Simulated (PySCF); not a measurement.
# [La(NCS)2]+: forces at shaken geometries

Aim: move all atoms of relaxed [La(NCS)2]+ at random and read energies and forces. The species was built from a template and needn't be a known compound.

Method: r2SCAN, La lcecp-1-SVP with ECP46, N def2-SVP, C def2-SVP, S def2-SVP; scalar-relativistic core potentials, no spin–orbit coupling; program: PySCF 2.14.0.

4 further runs of the same task are left out: 2 for a known fault of the program, 1 that didn't finish, 1 set aside as unsound or not needed.

## (1) The starting structure

7 atoms, charge 1, spin multiplicity 1.

Angles: N2–La1–C3 2.1°, N2–La1–N5 106.5°, N2–La1–C6 104.3°, C3–La1–N5 104.3°, C3–La1–C6 102.2°, N5–La1–C6 2.1°, La1–N2–C3 174.0°, La1–C3–N2 3.9°, La1–C3–S4 176.4°, N2–C3–S4 179.8°, La1–N5–C6 174.0°, La1–C6–N5 3.9°, La1–C6–S7 176.4°, N5–C6–S7 179.8°.

As a file:

```
La   -0.6527   -1.6128    0.0000
N    -0.1563   -0.3862    1.7711
C     0.1556    0.3845    2.6699
S     0.5515    1.3628    3.8202
N    -0.1563   -0.3862   -1.7711
C     0.1556    0.3845   -2.6699
S     0.5515    1.3628   -3.8202
```

Formal oxidation states: La +3. The 4f shell is empty and lies in the core potential. An earlier session relaxed this geometry at r2SCAN, La lcecp-1-SVP with ECP46, N def2-SVP, C def2-SVP, S def2-SVP (singlet, point group C2v).

Its energy there is -1013.034768 Eh.

## (2) Atoms moved at random, σ = 0.03 Å

run.py (the lines that set the calculation)

```python
mol = gto.M(atom='''
La    -0.67570    -1.60568     0.00663
N     -0.14258    -0.40679     1.77198
C      0.18906     0.35530     2.66822
S      0.56474     1.37204     3.81037
N     -0.18407    -0.38423    -1.73152
C      0.14486     0.41306    -2.71991
S      0.55272     1.36589    -3.80577''',
    basis={'La': 'lcecp-1-SVP', 'N': 'def2-SVP', 'C': 'def2-SVP', 'S': 'def2-SVP'},
    ecp={'La': 'lcecp-1-SVP'},
    charge=1, spin=0)
mf = dft.RKS(mol, xc='R2SCAN')
mf.grids.atom_grid = (50, 194)  # f atoms: unpruned, at least (60, 302)
mf = mf.density_fit()  # fitting sets: La AutoAux, N def2-universal-JKFIT, C def2-universal-JKFIT, S def2-universal-JKFIT
mf.conv_tol = 1e-08; mf.max_cycle = 55
mf.kernel(dm0)  # dm0: the density of the relaxed state
```

Launch:

```console
$ OMP_NUM_THREADS=2 python run.py
```

What it wrote:

```text
init E= -1012.996479889
  HOMO = -0.38104423355128  LUMO = -0.269242506351738  gap/eV = 3.04228
cycle= 1 E= -1012.9807165244  delta_E= 0.0158  |g|= 0.364  |ddm|= 0.522
  HOMO = -0.336014306035255  LUMO = -0.220954674131345  gap/eV = 3.13093
cycle= 2 E= -1012.56658113009  delta_E= 0.414  |g|= 1.22  |ddm|= 1.55
  HOMO = -0.362852144157749  LUMO = -0.249786651637499  gap/eV = 3.07667
cycle= 3 E= -1013.0134767957  delta_E= -0.447  |g|= 0.174  |ddm|= 1.18
  HOMO = -0.364912148194452  LUMO = -0.248004832178234  gap/eV = 3.18121
cycle= 4 E= -1013.02049153492  delta_E= -0.00701  |g|= 0.0664  |ddm|= 0.199
  HOMO = -0.365167746082543  LUMO = -0.250972343026528  gap/eV = 3.10742
cycle= 5 E= -1013.02129557442  delta_E= -0.000804  |g|= 0.0361  |ddm|= 0.0909
  HOMO = -0.365351985692909  LUMO = -0.249801703608858  gap/eV = 3.14428
cycle= 6 E= -1013.02168840977  delta_E= -0.000393  |g|= 0.00735  |ddm|= 0.0436
  HOMO = -0.365191790608268  LUMO = -0.249900735995351  gap/eV = 3.13723
cycle= 7 E= -1013.02170543103  delta_E= -1.7e-05  |g|= 0.00101  |ddm|= 0.0102
  HOMO = -0.365249313504547  LUMO = -0.249964740228438  gap/eV = 3.13705
cycle= 8 E= -1013.0217057626  delta_E= -3.32e-07  |g|= 0.000486  |ddm|= 0.00243
  HOMO = -0.365248794839479  LUMO = -0.249910611896028  gap/eV = 3.13851
cycle= 9 E= -1013.02170586188  delta_E= -9.93e-08  |g|= 0.000154  |ddm|= 0.00092
  HOMO = -0.365230810940168  LUMO = -0.249923855018962  gap/eV = 3.13766
cycle= 10 E= -1013.02170587177  delta_E= -9.88e-09  |g|= 4.15e-05  |ddm|= 0.000289
  HOMO = -0.365242487966112  LUMO = -0.249922127198556  gap/eV = 3.13803
Extra cycle  E= -1013.02170586994  delta_E= 1.83e-09  |g|= 8.49e-05  |ddm|= 0.000162
converged SCF energy = -1013.02170586994
```

Wall time 9.5 s (2 threads of Intel Xeon Platinum 8488C (Sapphire Rapids), shared host).

Result: E = -1013.021706 Eh (+0.355 eV from the relaxed state), HOMO -9.94 eV, LUMO -6.80 eV, Mulliken charge on La1 +1.48 e, largest force component 6.361 eV/Å. The large-core potential holds the 4f shell empty.

```tsv
atom	Fx	Fy	Fz (eV/Å)
La1	-0.106	-0.234	-0.185
N2	0.163	0.080	0.285
C3	-0.007	0.581	0.413
S4	-0.072	-0.470	-0.420
N5	1.263	3.114	-4.152
C6	-2.017	-4.936	6.361
S7	0.776	1.865	-2.301
```

## (3) Atoms moved at random, σ = 0.15 Å

run.py (the lines that set the calculation)

```python
mol = gto.M(atom='''
La    -0.66254    -1.41465    -0.22721
N     -0.29314    -0.45888     1.97743
C      0.25956     0.68799     2.63293
S      0.57366     1.33699     3.81347
N     -0.23833    -0.36610    -1.63712
C      0.11854     0.26812    -2.77302
S      0.69128     1.05612    -3.78648''',
    basis={'La': 'lcecp-1-SVP', 'N': 'def2-SVP', 'C': 'def2-SVP', 'S': 'def2-SVP'},
    ecp={'La': 'lcecp-1-SVP'},
    charge=1, spin=0)
mf = dft.RKS(mol, xc='R2SCAN')
mf.grids.atom_grid = (50, 194)  # f atoms: unpruned, at least (60, 302)
mf = mf.density_fit()  # fitting sets: La AutoAux, N def2-universal-JKFIT, C def2-universal-JKFIT, S def2-universal-JKFIT
mf.conv_tol = 1e-08; mf.max_cycle = 55
mf.kernel(dm0)  # dm0: the density of the relaxed state
```

Launch:

```console
$ OMP_NUM_THREADS=2 python run.py
```

What it wrote:

```text
init E= -1012.64935282112
  HOMO = -0.523247237162873  LUMO = -0.365716669467766  gap/eV = 4.28663
cycle= 1 E= -1011.98624039541  delta_E= 0.663  |g|=  1.6  |ddm|= 2.35
  HOMO = -0.132937728596595  LUMO = -0.112977551988757  gap/eV = 0.54314
cycle= 2 E= -999.006507445522  delta_E=   13  |g|= 4.49  |ddm|= 36.5
  HOMO = -0.276795978968546  LUMO = -0.26293807721246  gap/eV = 0.37709
cycle= 3 E= -1008.03478353903  delta_E= -9.03  |g|= 3.19  |ddm|= 36.6
  HOMO = -0.319942077658067  LUMO = -0.22188244091034  gap/eV = 2.66834
cycle= 4 E= -1012.63479011613  delta_E= -4.6  |g|= 0.769  |ddm|= 4.03
  HOMO = -0.323800676648115  LUMO = -0.271159189992211  gap/eV = 1.43245
cycle= 5 E= -1012.50756235528  delta_E= 0.127  |g|= 1.06  |ddm|= 1.59
  HOMO = -0.320227331699178  LUMO = -0.256159165236984  gap/eV = 1.74338
cycle= 6 E= -1012.78349758488  delta_E= -0.276  |g|= 0.237  |ddm|= 1.06
  HOMO = -0.329635873896704  LUMO = -0.25553426950996  gap/eV = 2.01641
cycle= 7 E= -1012.79257185692  delta_E= -0.00907  |g|= 0.155  |ddm|= 0.339
  HOMO = -0.326417819445219  LUMO = -0.254947436388262  gap/eV = 1.94481
cycle= 8 E= -1012.79859426424  delta_E= -0.00602  |g|= 0.0231  |ddm|= 0.147
  HOMO = -0.32653664417169  LUMO = -0.254419117637495  gap/eV = 1.96242
cycle= 9 E= -1012.79876986016  delta_E= -0.000176  |g|= 0.00848  |ddm|= 0.0427
  HOMO = -0.326531520938821  LUMO = -0.254489130084511  gap/eV = 1.96037
cycle= 10 E= -1012.79879474008  delta_E= -2.49e-05  |g|= 0.00211  |ddm|= 0.0132
  HOMO = -0.326634250459767  LUMO = -0.254490694382709  gap/eV = 1.96313
cycle= 11 E= -1012.798795449  delta_E= -7.09e-07  |g|= 0.00119  |ddm|= 0.00333
  HOMO = -0.326515425449343  LUMO = -0.254544779831298  gap/eV = 1.95842
cycle= 12 E= -1012.79879598966  delta_E= -5.41e-07  |g|= 0.000224  |ddm|= 0.00198
  HOMO = -0.326503822518708  LUMO = -0.254552345670134  gap/eV = 1.95790
cycle= 13 E= -1012.79879600205  delta_E= -1.24e-08  |g|= 7.9e-05  |ddm|= 0.000313
  HOMO = -0.326511788617566  LUMO = -0.254546879107307  gap/eV = 1.95826
cycle= 14 E= -1012.79879600415  delta_E= -2.1e-09  |g|= 1.1e-05  |ddm|= 0.000115
  HOMO = -0.326512660981058  LUMO = -0.254544553517067  gap/eV = 1.95835
Extra cycle  E= -1012.7987960039  delta_E= 2.5e-10  |g|= 2.91e-05  |ddm|= 5.57e-05
converged SCF energy = -1012.7987960039
```

It took 12 s on 2 threads of Intel Xeon Platinum 8488C (Sapphire Rapids), shared host.

It gives: E = -1012.798796 Eh (+6.421 eV from the relaxed state), HOMO -8.88 eV, LUMO -6.93 eV, Mulliken charge on La1 +1.14 e, largest force component 15.118 eV/Å. The large-core potential holds the 4f shell empty.

```tsv
atom	Fx	Fy	Fz (eV/Å)
La1	-3.107	-7.455	12.502
N2	3.048	6.126	0.499
C3	-7.312	-15.118	-14.725
S4	4.050	8.382	12.412
N5	4.037	9.662	-14.905
C6	-4.760	-7.434	12.456
S7	4.044	5.838	-8.239
```

## (4) Atoms moved at random, σ = 0.03 Å

run.py (the lines that set the calculation)

```python
mol = gto.M(atom='''
La    -0.71355    -1.60983     0.00923
N     -0.16074    -0.37391     1.72080
C      0.18554     0.37290     2.69690
S      0.56349     1.28643     3.81528
N     -0.19320    -0.32512    -1.75717
C      0.16604     0.34739    -2.67859
S      0.60145     1.41174    -3.80645''',
    basis={'La': 'lcecp-1-SVP', 'N': 'def2-SVP', 'C': 'def2-SVP', 'S': 'def2-SVP'},
    ecp={'La': 'lcecp-1-SVP'},
    charge=1, spin=0)
mf = dft.RKS(mol, xc='R2SCAN')
mf.grids.atom_grid = (50, 194)  # f atoms: unpruned, at least (60, 302)
mf = mf.density_fit()  # fitting sets: La AutoAux, N def2-universal-JKFIT, C def2-universal-JKFIT, S def2-universal-JKFIT
mf.conv_tol = 1e-08; mf.max_cycle = 55
mf.kernel(dm0)  # dm0: the density of the relaxed state
```

Launch:

```console
$ OMP_NUM_THREADS=2 python run.py
```

What it wrote:

```text
init E= -1013.00521834477
  HOMO = -0.375484700243269  LUMO = -0.264837090644106  gap/eV = 3.01087
cycle= 1 E= -1012.99923455135  delta_E= 0.00598  |g|= 0.264  |ddm|= 0.559
  HOMO = -0.330693820505901  LUMO = -0.246003474320482  gap/eV = 2.30454
cycle= 2 E= -1012.80303360977  delta_E= 0.196  |g|= 0.856  |ddm|= 1.16
  HOMO = -0.348878458816602  LUMO = -0.255093216756986  gap/eV = 2.55203
cycle= 3 E= -1013.01979683937  delta_E= -0.217  |g|= 0.0889  |ddm|= 0.84
  HOMO = -0.356374018447334  LUMO = -0.254401477602542  gap/eV = 2.77481
cycle= 4 E= -1013.02202168988  delta_E= -0.00222  |g|= 0.0304  |ddm|= 0.122
  HOMO = -0.357137009081267  LUMO = -0.256074942590515  gap/eV = 2.75004
cycle= 5 E= -1013.02217492773  delta_E= -0.000153  |g|= 0.0161  |ddm|= 0.0425
  HOMO = -0.356457932198076  LUMO = -0.255213092774762  gap/eV = 2.75501
cycle= 6 E= -1013.02224318755  delta_E= -6.83e-05  |g|= 0.00737  |ddm|= 0.0241
  HOMO = -0.356212464458518  LUMO = -0.25552928333192  gap/eV = 2.73973
cycle= 7 E= -1013.02225954662  delta_E= -1.64e-05  |g|= 0.00268  |ddm|= 0.0112
  HOMO = -0.356398346861193  LUMO = -0.255481239994852  gap/eV = 2.74609
cycle= 8 E= -1013.02226224222  delta_E= -2.7e-06  |g|= 0.000262  |ddm|= 0.00394
  HOMO = -0.356400301393719  LUMO = -0.255449513436364  gap/eV = 2.74701
cycle= 9 E= -1013.0222622577  delta_E= -1.55e-08  |g|= 0.000162  |ddm|= 0.000546
  HOMO = -0.356384724387819  LUMO = -0.255461624270312  gap/eV = 2.74626
cycle= 10 E= -1013.02226226906  delta_E= -1.14e-08  |g|= 2.04e-05  |ddm|= 0.000274
  HOMO = -0.356385228237696  LUMO = -0.255461328919985  gap/eV = 2.74628
cycle= 11 E= -1013.0222622692  delta_E= -1.32e-10  |g|= 5.46e-06  |ddm|= 3.34e-05
  HOMO = -0.356386288004966  LUMO = -0.255461275358439  gap/eV = 2.74631
Extra cycle  E= -1013.02226226917  delta_E= 2.39e-11  |g|= 1.1e-05  |ddm|= 1.73e-05
converged SCF energy = -1013.02226226917
```

It took 10 s on 2 threads of Intel Xeon Platinum 8488C (Sapphire Rapids), shared host.

It gives: E = -1013.022262 Eh (+0.340 eV from the relaxed state), HOMO -9.70 eV, LUMO -6.95 eV, Mulliken charge on La1 +1.50 e, largest force component 5.509 eV/Å. The large-core potential holds the 4f shell empty.

```tsv
atom	Fx	Fy	Fz (eV/Å)
La1	0.076	0.256	-0.257
N2	0.923	1.757	2.685
C3	-1.948	-4.060	-5.509
S4	1.014	2.262	2.910
N5	-0.607	-1.777	1.593
C6	0.980	3.029	-2.562
S7	-0.438	-1.466	1.140
```

## (5) The displacements side by side

| σ (Å) | energy rise (eV) | harmonic estimate −½ F·u (eV) | largest force component (eV/Å) |
| --- | --- | --- | --- |
| 0.03 | 0.355 | 0.338 | 6.36 |
| 0.15 | 6.421 | 6.970 | 15.12 |
| 0.03 | 0.340 | 0.340 | 5.51 |

Every displacement raises the energy. For a harmonic well the rise equals −½ F·u; the two differ by at most 9 % here (a move with σ = 0.15 Å), from anharmonicity, the grid and the small forces left at the relaxed point. The bases are small and lack diffuse functions. Spin–orbit coupling is left out.
